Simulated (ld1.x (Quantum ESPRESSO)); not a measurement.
# Pseudopotential generation for K: PAW, PBE

Do these settings give a usable potential? It is generated, then checked for transferability, scattering, ghosts and hardness.

The numbers are computed with ld1.x (Quantum ESPRESSO) 7.5 (PBE, scalar-relativistic, spin-unpolarised reference atom).

### Step 1. The atom and the settings

The settings as typed:

| Quantity | Value |
| --- | --- |
| element | potassium (K, Z = 19) |
| type | PAW |
| frozen core | [Ne] |
| valence charge | 9 |
| reference configuration | 3s2 3p6 4s1 4p0 |
| partial waves | 3s (bound): rcut 1.70, rcutus 2.00 bohr; 4s (bound): rcut 1.70, rcutus 2.00 bohr; 3p (bound): rcut 2.00, rcutus 2.30 bohr; 4p (bound, empty): rcut 2.00, rcutus 2.30 bohr; 3d channel at 0.15 Ry: rcut 1.60, rcutus 2.10 bohr |
| local potential | all-electron potential smoothed inside 1.60 bohr (lloc = -1) |
| core correction | Bessel-smoothed model core, default radius (core density twice the valence density) |
| augmentation charge | BESSEL, radius 1.65 bohr |

The outer shells as boxes (Hund's rule for the drawing; the calculation is spin-unpolarised):

```
[Ne] core
3s [↑↓]
3p [↑↓][↑↓][↑↓]
4s [↑ ]
4p [  ][  ][  ]
```

### Step 2. The generation run

The input, K.in:

```
 &input
   title='K', zed=19., rel=1, dft='PBE', iswitch=3,
   config='[Ar] 3d-2 4s1 4p0',
   nld=3, rlderiv=2.50, eminld=-5.0, emaxld=5.0, deld=0.02
 /
 &inputp
   pseudotype=3, lpaw=.true., tm=.true., lloc=-1, rcloc=1.60,
   nlcc=.true., new_core_ps=.true.,
   which_augfun='BESSEL', rmatch_augfun=1.65,
   file_pseudopw='K.UPF', file_wfcaegen='ae.wfc', file_wfcncgen='nc.wfc', file_beta='beta', file_chi='chi', file_wfcusgen='us.wfc'
 /
5
3S  1  0   2.00   0.00  1.70  2.00  0.0
4S  2  0   1.00   0.00  1.70  2.00  0.0
3P  2  1   6.00   0.00  2.00  2.30  0.0
4P  3  1   0.00   0.00  2.00  2.30  0.0
3D  3  2  -2.00   0.15  1.60  2.10  0.0
 &test
   configts(1)='3s2 3p6 4s1 4p0'
 /
```

Started as:

```console
$ ld1.x < K.in > K.out
```

The output, K.out (without the banner and most projector matrices):

```text
     Program LD1 v.7.5

     !!!!!!!!!!!!!!!!!!! WARNING !!!!!!!!!!!!!!!!!!!!!!!
     Message from routine ld1_readin:
     US requires at least two energies per channel 3D
     !!!!!!!!!!!!!!!!!!!!!!!!!!!!!!!!!!!!!!!!!!!!!!!!!!!
     --------------------------- All-electron run ----------------------------

     K
     scalar relativistic calculation

     atomic number is 19.00
     dft =PBE   lsd =0 sic =0 latt =0  beta=0.20 tr2=1.0E-14
     Exchange-correlation= PBE
                           (   1   4   3   4   0   0   0)
     mesh =1165 r(mesh) = 100.03909 a.u. xmin = -7.00 dx = 0.01250
     1 Ry =  13.60569312 eV, c = 137.03599908

     n l     nl                  e(Ry)          e(Ha)          e(eV)
     1 0     1S 1( 2.00)      -258.8808      -129.4404     -3522.2524
     2 0     2S 1( 2.00)       -25.9748       -12.9874      -353.4056
     2 1     2P 1( 6.00)       -20.5884       -10.2942      -280.1191
     3 0     3S 1( 2.00)        -2.5976        -1.2988       -35.3428
     3 1     3P 1( 6.00)        -1.3828        -0.6914       -18.8133
     4 0     4S 1( 1.00)        -0.1704        -0.0852        -2.3190
     4 1     4P 1( 0.00)        -0.0591        -0.0296        -0.8045

     final scf error:  5.6E-15 reached in  24 iterations

     Etot =   -1204.175386 Ry,    -602.087693 Ha,  -16383.640768 eV

     Ekin =    1211.394882 Ry,     605.697441 Ha,   16481.867017 eV
     Encl =   -2865.721864 Ry,   -1432.860932 Ha,  -38990.132255 eV
     Eh   =     516.863059 Ry,     258.431529 Ha,    7032.280166 eV
     Exc  =     -66.711463 Ry,     -33.355732 Ha,    -907.655696 eV

     normalization and overlap integrals

     s(1S/1S) =  1.000000  <r> =   0.0811  <r2> =    0.0088  r(max) =   0.0533
     s(2S/2S) =  1.000000  <r> =   0.3876  <r2> =    0.1781  r(max) =   0.3184
     s(2P/2P) =  1.000000  <r> =   0.3506  <r2> =    0.1524  r(max) =   0.2640
     s(3S/3S) =  1.000000  <r> =   1.2687  <r2> =    1.8646  r(max) =   1.0839
     s(3P/3P) =  1.000000  <r> =   1.4349  <r2> =    2.4503  r(max) =   1.1538
     s(4S/4S) =  1.000000  <r> =   5.0068  <r2> =   29.0044  r(max) =   4.1810
     s(4P/4P) =  1.000000  <r> =   7.1301  <r2> =   59.2675  r(max) =   5.7148

     ------------------------ End of All-electron run ------------------------

     --------------------- Generating PAW atomic setup --------------------

      Generating local potential from pseudized AE potential:
      Matching radius rcloc =   1.6000

      Local pseudo, rcloc= 1.617 Estimated cut-off energy=     9.47 Ry

      Computing core charge for nlcc:

       r > 0.66 : true rho core
      Core charge pseudized with two Bessel functions
      Integrated core pseudo-charge :   5.67
      Wfc-us  3S rcutus= 2.025  Estimated cut-off energy=    13.01 Ry
      Wfc-us  4S rcutus= 2.025  Estimated cut-off energy=    26.28 Ry
      Wfc-us  3P rcutus= 2.295  Estimated cut-off energy=    15.84 Ry
      Wfc-us  4P rcutus= 2.295  Estimated cut-off energy=    29.18 Ry
      Wfc-us  3D rcutus= 2.076  Estimated cut-off energy=    25.78 Ry

     Required augmentation: BESSEL   radius:    1.650000
     Suggested rho cutoff for augmentation:  36.12 Ry

     Estimated PAW energy = -112.936644 Ryd

     The PAW screened D coefficients
     3.28148     1.29383     0.00000     0.00000     0.00000
     1.29383     0.41416     0.00000     0.00000     0.00000
     0.00000     0.00000    -0.38045     0.10095     0.00000
     0.00000     0.00000     0.10095     0.01512     0.00000
     0.00000     0.00000     0.00000     0.00000    -0.10364

     The PAW descreened D coefficients (US)
     1.48536     0.19828     0.00000     0.00000     0.00000
     0.19828    -0.05402     0.00000     0.00000     0.00000
     0.00000     0.00000     1.92745    -0.02947     0.00000
     0.00000     0.00000    -0.02947    -0.13020     0.00000
     0.00000     0.00000     0.00000     0.00000     0.36792

     ------------------- End of pseudopotential generation -------------------

     [... the all-electron block is printed once more ...]


     Computing logarithmic derivative in   2.48887
     Computing logarithmic derivative in   2.48887
     Computing the partial wave expansion
     R is outside the sphere for l=    0 j= 0.00
     R is outside the sphere for l=    0 j= 0.00
     R is outside the sphere for l=    1 j= 0.00
     R is outside the sphere for l=    1 j= 0.00
     R is outside the sphere for l=    2 j= 0.00

     ---------------------- Testing the pseudopotential ----------------------

     K
     scalar relativistic calculation

     atomic number is 19.00   valence charge is  9.00
     dft = SLA  PW   PBX  PBC   lsd =0 sic =0 latt =0  beta=0.20 tr2=1.0E-14
     mesh =1165 r(mesh) = 100.03909 xmin = -7.00 dx = 0.01250

     n l     nl             e AE (Ry)        e PS (Ry)    De AE-PS (Ry)
     1 0     3S   1( 2.00)       -2.59765       -2.59764       -0.00001
     2 1     3P   1( 6.00)       -1.38276       -1.38274       -0.00001
     2 0     4S   1( 1.00)       -0.17044       -0.17044       -0.00000
     3 1     4P   1( 0.00)       -0.05913       -0.05913       -0.00000

     eps = 5.7E-16  iter =  6

     Etot =   -1204.175386 Ry,    -602.087693 Ha,  -16383.640768 eV
     Etotps =  -112.936634 Ry,     -56.468317 Ha,   -1536.581182 eV

     Ekin =      69.742601 Ry,      34.871300 Ha,     948.896421 eV
     Encl =    -161.558854 Ry,     -80.779427 Ha,   -2198.120187 eV
     Ehrt =      45.591120 Ry,      22.795560 Ha,     620.298795 eV
     Ecxc =     -66.711501 Ry,     -33.355751 Ha,    -907.656211 eV
     (Ecc =     -17.151194 Ry,      -8.575597 Ha,    -233.353889 eV)

     ---------------------- End of pseudopotential test ----------------------
```

Run time: 1.2 s. Hardware: 1 thread of Neoverse-V2, shared host. This counts the later configuration tests of the new file too.

All-electron and pseudo partial waves u(r) = r·R(r), from the program's wave files:

```csv
r (bohr),4s AE,4s PS,3p AE,3p PS
0.115,0.0109,-0.0903,-0.3149,0.0139
0.230,0.1077,-0.1737,-0.4285,0.0543
0.345,0.0864,-0.2440,-0.2581,0.1181
0.460,0.0076,-0.2965,0.0227,0.2003
0.575,-0.0766,-0.3284,0.3029,0.2946
0.690,-0.1417,-0.3388,0.5342,0.3937
0.805,-0.1807,-0.3290,0.7039,0.4904
0.920,-0.1942,-0.3017,0.8137,0.5782
1.035,-0.1862,-0.2610,0.8722,0.6512
1.150,-0.1621,-0.2111,0.8903,0.7054
1.265,-0.1266,-0.1562,0.8787,0.7385
1.380,-0.0841,-0.0999,0.8466,0.7501
1.495,-0.0376,-0.0446,0.8013,0.7416
1.610,0.0103,0.0080,0.7481,0.7157
1.725,0.0580,0.0576,0.6912,0.6765
1.840,0.1042,0.1042,0.6333,0.6283
1.955,0.1481,0.1481,0.5765,0.5756
2.070,0.1892,0.1892,0.5220,0.5221
2.185,0.2273,0.2273,0.4706,0.4706
2.300,0.2622,0.2622,0.4228,0.4228
2.415,0.2940,0.2940,0.3788,0.3788
2.530,0.3226,0.3226,0.3385,0.3385
2.645,0.3482,0.3482,0.3020,0.3020
2.760,0.3710,0.3710,0.2688,0.2688
2.875,0.3911,0.3911,0.2390,0.2390
2.990,0.4085,0.4085,0.2122,0.2122
```

### Step 3. Configuration tests

The input, K.test.in:

```
 &input
   title='K', zed=19., rel=1, dft='PBE', iswitch=2,
   config='[Ar] 3d-2 4s1 4p0'
 /
 &test
   file_pseudo='K.UPF', nconf=6,
   configts(1)='3s2 3p6 4s1 4p0',
   configts(2)='3s2 3p6 4s0 4p0',
   configts(3)='3s2 3p6 4s0.5 4p0',
   configts(4)='3s2 3p6 4s0 4p1',
   configts(5)='3s2 3p5 4s1 4p0',
   configts(6)='3s1 3p6 4s1 4p0'
 /
```

Started as:

```console
$ ld1.x < K.test.in > K.test.out
```

K.test.out, the pseudopotential blocks:

```text
     ---------------------- Testing the pseudopotential ----------------------

     K
     scalar relativistic calculation

     atomic number is 19.00   valence charge is  9.00
     dft =SLA  PW   PBX  PBC   lsd =0 sic =0 latt =0  beta=0.20 tr2=1.0E-14
     mesh =1165 r(mesh) = 100.03909 xmin = -7.00 dx = 0.01250

     n l     nl             e AE (Ry)        e PS (Ry)    De AE-PS (Ry)
     1 0     3S   1( 2.00)       -2.59765       -2.59764       -0.00001
     2 1     3P   1( 6.00)       -1.38276       -1.38274       -0.00001
     2 0     4S   1( 1.00)       -0.17044       -0.17044       -0.00000
     3 1     4P   1( 0.00)       -0.05913       -0.05913       -0.00000

     eps = 5.7E-16  iter =  6

     Etot =   -1204.175386 Ry,    -602.087693 Ha,  -16383.640768 eV
     Etotps =  -112.936634 Ry,     -56.468317 Ha,   -1536.581182 eV

     Ekin =      69.742601 Ry,      34.871300 Ha,     948.896421 eV
     Encl =    -161.558854 Ry,     -80.779427 Ha,   -2198.120187 eV
     Ehrt =      45.591120 Ry,      22.795560 Ha,     620.298795 eV
     Ecxc =     -66.711501 Ry,     -33.355751 Ha,    -907.656211 eV
     (Ecc =     -17.151194 Ry,      -8.575597 Ha,    -233.353889 eV)

     ---------------------- End of pseudopotential test ----------------------

     ---------------------- Testing the pseudopotential ----------------------

     K
     scalar relativistic calculation

     atomic number is 19.00   valence charge is  9.00
     dft =SLA  PW   PBX  PBC   lsd =0 sic =0 latt =0  beta=0.20 tr2=1.0E-14
     mesh =1165 r(mesh) = 100.03909 xmin = -7.00 dx = 0.01250

     n l     nl             e AE (Ry)        e PS (Ry)    De AE-PS (Ry)
     1 0     3S   1( 2.00)       -3.04669       -3.04703        0.00034
     2 1     3P   1( 6.00)       -1.82895       -1.82926        0.00031
     2 0     4S   1( 0.00)       -0.45678       -0.45674       -0.00005
     3 1     4P   1( 0.00)       -0.27572       -0.27601        0.00029

     eps = 7.1E-15  iter = 14

     Etot =   -1203.858303 Ry,    -601.929152 Ha,  -16379.326636 eV
     Etotps =  -112.619555 Ry,     -56.309777 Ha,   -1532.267103 eV
     dEtot_ae =       0.317083 Ry
     dEtot_ps =       0.317079 Ry,   Delta E=       0.000004 Ry

     Ekin =      69.378100 Ry,      34.689050 Ha,     943.937132 eV
     Encl =    -157.311675 Ry,     -78.655838 Ha,   -2140.334381 eV
     Ehrt =      41.809273 Ry,      20.904636 Ha,     568.844134 eV
     Ecxc =     -66.495252 Ry,     -33.247626 Ha,    -904.713988 eV
     (Ecc =     -17.151194 Ry,      -8.575597 Ha,    -233.353889 eV)

     ---------------------- End of pseudopotential test ----------------------

     ---------------------- Testing the pseudopotential ----------------------

     K
     scalar relativistic calculation

     atomic number is 19.00   valence charge is  9.00
     dft =SLA  PW   PBX  PBC   lsd =0 sic =0 latt =0  beta=0.20 tr2=1.0E-14
     mesh =1165 r(mesh) = 100.03909 xmin = -7.00 dx = 0.01250

     n l     nl             e AE (Ry)        e PS (Ry)    De AE-PS (Ry)
     1 0     3S   1( 2.00)       -2.80496       -2.80506        0.00010
     2 1     3P   1( 6.00)       -1.58916       -1.58925        0.00009
     2 0     4S   1( 0.50)       -0.31483       -0.31483       -0.00001
     3 1     4P   1( 0.00)       -0.17550       -0.17553        0.00003

     eps = 3.2E-15  iter = 11

     Etot =   -1204.054743 Ry,    -602.027371 Ha,  -16381.999332 eV
     Etotps =  -112.815988 Ry,     -56.407994 Ha,   -1534.939716 eV
     dEtot_ae =       0.120643 Ry
     dEtot_ps =       0.120646 Ry,   Delta E=      -0.000002 Ry

     Ekin =      69.611405 Ry,      34.805703 Ha,     947.111419 eV
     Encl =    -159.620783 Ry,     -79.810392 Ha,   -2171.751394 eV
     Ehrt =      43.799492 Ry,      21.899746 Ha,     595.922449 eV
     Ecxc =     -66.606102 Ry,     -33.303051 Ha,    -906.222190 eV
     (Ecc =     -17.151194 Ry,      -8.575597 Ha,    -233.353889 eV)

     ---------------------- End of pseudopotential test ----------------------

     ---------------------- Testing the pseudopotential ----------------------

     K
     scalar relativistic calculation

     atomic number is 19.00   valence charge is  9.00
     dft =SLA  PW   PBX  PBC   lsd =0 sic =0 latt =0  beta=0.20 tr2=1.0E-14
     mesh =1165 r(mesh) = 100.03909 xmin = -7.00 dx = 0.01250

     n l     nl             e AE (Ry)        e PS (Ry)    De AE-PS (Ry)
     1 0     3S   1( 2.00)       -2.70644       -2.70685        0.00041
     2 1     3P   1( 6.00)       -1.48995       -1.49030        0.00035
     2 0     4S   1( 0.00)       -0.21941       -0.21929       -0.00011
     3 1     4P   1( 1.00)       -0.10196       -0.10196       -0.00001

     eps = 7.1E-15  iter = 20

     Etot =   -1204.061261 Ry,    -602.030630 Ha,  -16382.088016 eV
     Etotps =  -112.822549 Ry,     -56.411274 Ha,   -1535.028976 eV
     dEtot_ae =       0.114125 Ry
     dEtot_ps =       0.114085 Ry,   Delta E=       0.000040 Ry

     Ekin =      69.527206 Ry,      34.763603 Ha,     945.965833 eV
     Encl =    -160.371724 Ry,     -80.185862 Ha,   -2181.968463 eV
     Ehrt =      44.666569 Ry,      22.333284 Ha,     607.719628 eV
     Ecxc =     -66.644600 Ry,     -33.322300 Ha,    -906.745975 eV
     (Ecc =     -17.151194 Ry,      -8.575597 Ha,    -233.353889 eV)

     ---------------------- End of pseudopotential test ----------------------

     ---------------------- Testing the pseudopotential ----------------------

     K
     scalar relativistic calculation

     atomic number is 19.00   valence charge is  9.00
     dft =SLA  PW   PBX  PBC   lsd =0 sic =0 latt =0  beta=0.20 tr2=1.0E-14
     mesh =1165 r(mesh) = 100.03909 xmin = -7.00 dx = 0.01250

     n l     nl             e AE (Ry)        e PS (Ry)    De AE-PS (Ry)
     1 0     3S   1( 2.00)       -3.56091       -3.55326       -0.00764  !
     2 1     3P   1( 5.00)       -2.30865       -2.30065       -0.00800  !
     2 0     4S   1( 1.00)       -0.63218       -0.63293        0.00075
     3 1     4P   1( 0.00)       -0.42433       -0.42612        0.00179

     eps = 1.2E-15  iter = 22

     Etot =   -1202.343089 Ry,    -601.171544 Ha,  -16358.711095 eV
     Etotps =  -111.107964 Ry,     -55.553982 Ha,   -1511.700861 eV
     dEtot_ae =       1.832297 Ry
     dEtot_ps =       1.828670 Ry,   Delta E=       0.003627 Ry

     Ekin =      68.776074 Ry,      34.388037 Ha,     935.746160 eV
     Encl =    -151.971107 Ry,     -75.985554 Ha,   -2067.672246 eV
     Ehrt =      37.906423 Ry,      18.953211 Ha,     515.743155 eV
     Ecxc =     -65.819354 Ry,     -32.909677 Ha,    -895.517931 eV
     (Ecc =     -17.151194 Ry,      -8.575597 Ha,    -233.353889 eV)

     ---------------------- End of pseudopotential test ----------------------

     ---------------------- Testing the pseudopotential ----------------------

     K
     scalar relativistic calculation

     atomic number is 19.00   valence charge is  9.00
     dft =SLA  PW   PBX  PBC   lsd =0 sic =0 latt =0  beta=0.20 tr2=1.0E-14
     mesh =1165 r(mesh) = 100.03909 xmin = -7.00 dx = 0.01250

     n l     nl             e AE (Ry)        e PS (Ry)    De AE-PS (Ry)
     1 0     3S   1( 1.00)       -3.60095       -3.59641       -0.00453
     2 1     3P   1( 6.00)       -2.34480       -2.33905       -0.00575  !
     2 0     4S   1( 1.00)       -0.63555       -0.63657        0.00102
     3 1     4P   1( 0.00)       -0.42586       -0.42873        0.00286

     eps = 5.9E-15  iter = 16

     Etot =   -1201.088869 Ry,    -600.544435 Ha,  -16341.646569 eV
     Etotps =  -109.852962 Ry,     -54.926481 Ha,   -1494.625689 eV
     dEtot_ae =       3.086517 Ry
     dEtot_ps =       3.083672 Ry,   Delta E=       0.002845 Ry

     Ekin =      67.345108 Ry,      33.672554 Ha,     916.276867 eV
     Encl =    -149.103268 Ry,     -74.551634 Ha,   -2028.653309 eV
     Ehrt =      37.607981 Ry,      18.803990 Ha,     511.682648 eV
     Ecxc =     -65.702783 Ry,     -32.851391 Ha,    -893.931896 eV
     (Ecc =     -17.151194 Ry,      -8.575597 Ha,    -233.353889 eV)

     ---------------------- End of pseudopotential test ----------------------
```

Excitation and ionisation energies from 3s2 3p6 4s1 4p0, with the error of the potential.

| valence configuration | charge | ΔE all-electron (eV) | error AE − PS (meV) |
| --- | --- | --- | --- |
| 3s2 3p6 4s0 4p0 | +1 | 4.314 | +0.1 |
| 3s2 3p6 4s0.5 4p0 | +0.5 | 1.641 | 0.0 |
| 3s2 3p6 4s0 4p1 | 0 | 1.553 | +0.5 |
| 3s2 3p5 4s1 4p0 | +1 | 24.930 | +49 |
| 3s1 3p6 4s1 4p0 | +1 | 41.994 | +39 |

### Step 4. Does it scatter like the atom?

Taken from the files of the generation run. The phase is arctan(r·u′/u) with u = r·R, unwrapped, with energies in Ry. A pole is an energy at which the radial function vanishes at the test radius. The pseudo phase is shifted by a multiple of π to meet the all-electron one at the reference energy. Levels narrower than the energy grid can be missing from the poles. Left out: p, where the overlap operator is not positive , so their phases aren't trusted. The last column is the largest difference on the grid between −1 and +1 Ry.

| channel | radius (bohr) | reference (Ry) | poles AE | poles PS | window around the reference with phases within 0.05 rad (Ry) | largest difference near zero (rad) |
| --- | --- | --- | --- | --- | --- | --- |
| s | 2.49 | -0.17 | -2.42, 4.63 | -2.42, 4.73 | the whole range | 0.002 |
| d | 2.49 | 0.15 | 1.01 | 1.09 | below 1.5 | 0.028 |

Phases (rad) along the scan:

```csv
E (Ry),d AE,d PS,s AE,s PS
-5.00,1.393,1.394,1.363,1.363
-4.48,1.384,1.385,1.343,1.343
-3.96,1.372,1.373,1.312,1.312
-3.44,1.358,1.359,1.251,1.251
-2.92,1.340,1.342,0.937,0.937
-2.40,1.316,1.319,-1.583,-1.583
-1.88,1.283,1.287,-1.750,-1.750
-1.36,1.232,1.238,-1.822,-1.822
-0.84,1.139,1.146,-1.894,-1.894
-0.32,0.890,0.898,-1.994,-1.994
0.20,-0.405,-0.405,-2.172,-2.172
0.72,-1.421,-1.401,-2.583,-2.582
1.24,-1.650,-1.613,-3.470,-3.466
1.76,-1.789,-1.720,-4.133,-4.129
2.28,-1.957,-1.810,-4.400,-4.397
2.80,-2.318,-1.921,-4.528,-4.525
3.32,-3.357,-2.100,-4.604,-4.600
3.84,-4.177,-2.483,-4.655,-4.651
4.36,-4.440,-3.313,-4.695,-4.690
4.88,-4.557,-4.016,-4.728,-4.721
```

### Step 5. Plane-wave convergence, by spherical Bessel functions

A separate test, outside the generator: the pseudo-atom's Hamiltonian at the reference potential is diagonalised in spherical Bessel functions j_l(qr) that vanish at 20 bohr, with q² up to the cutoff.

No cutoffs are read. The overlap operator is not positive in p (lowest eigenvalue -1.755), so the test is not defined there. The ghost test is not conclusive.

### Step 6. Results

| quantity | value |
| --- | --- |
| cutoffs | not determined |
| bound ghosts | not determined |
| largest test error (AE − PS) | +49 meV, for 3s2 3p5 4s1 4p0 |
| largest phase difference near zero energy, channels read | 0.028 rad |
| lowest eigenvalue of the overlap (Bessel basis) | -1.755 (p) |

**Reading.** The overlap operator is not positive definite in p, so a plane-wave run would break down once the basis is large enough. The worst unpolarised test, 3s2 3p5 4s1 4p0, is off by 49 meV on 24.9 eV; by total energies transferability rates as fair. No cutoffs are read. Ghosts could not be judged. Near zero energy the phases of the channels with partial waves that could be evaluated agree within 0.028 rad. All of this concerns the isolated atom, not yet a solid.
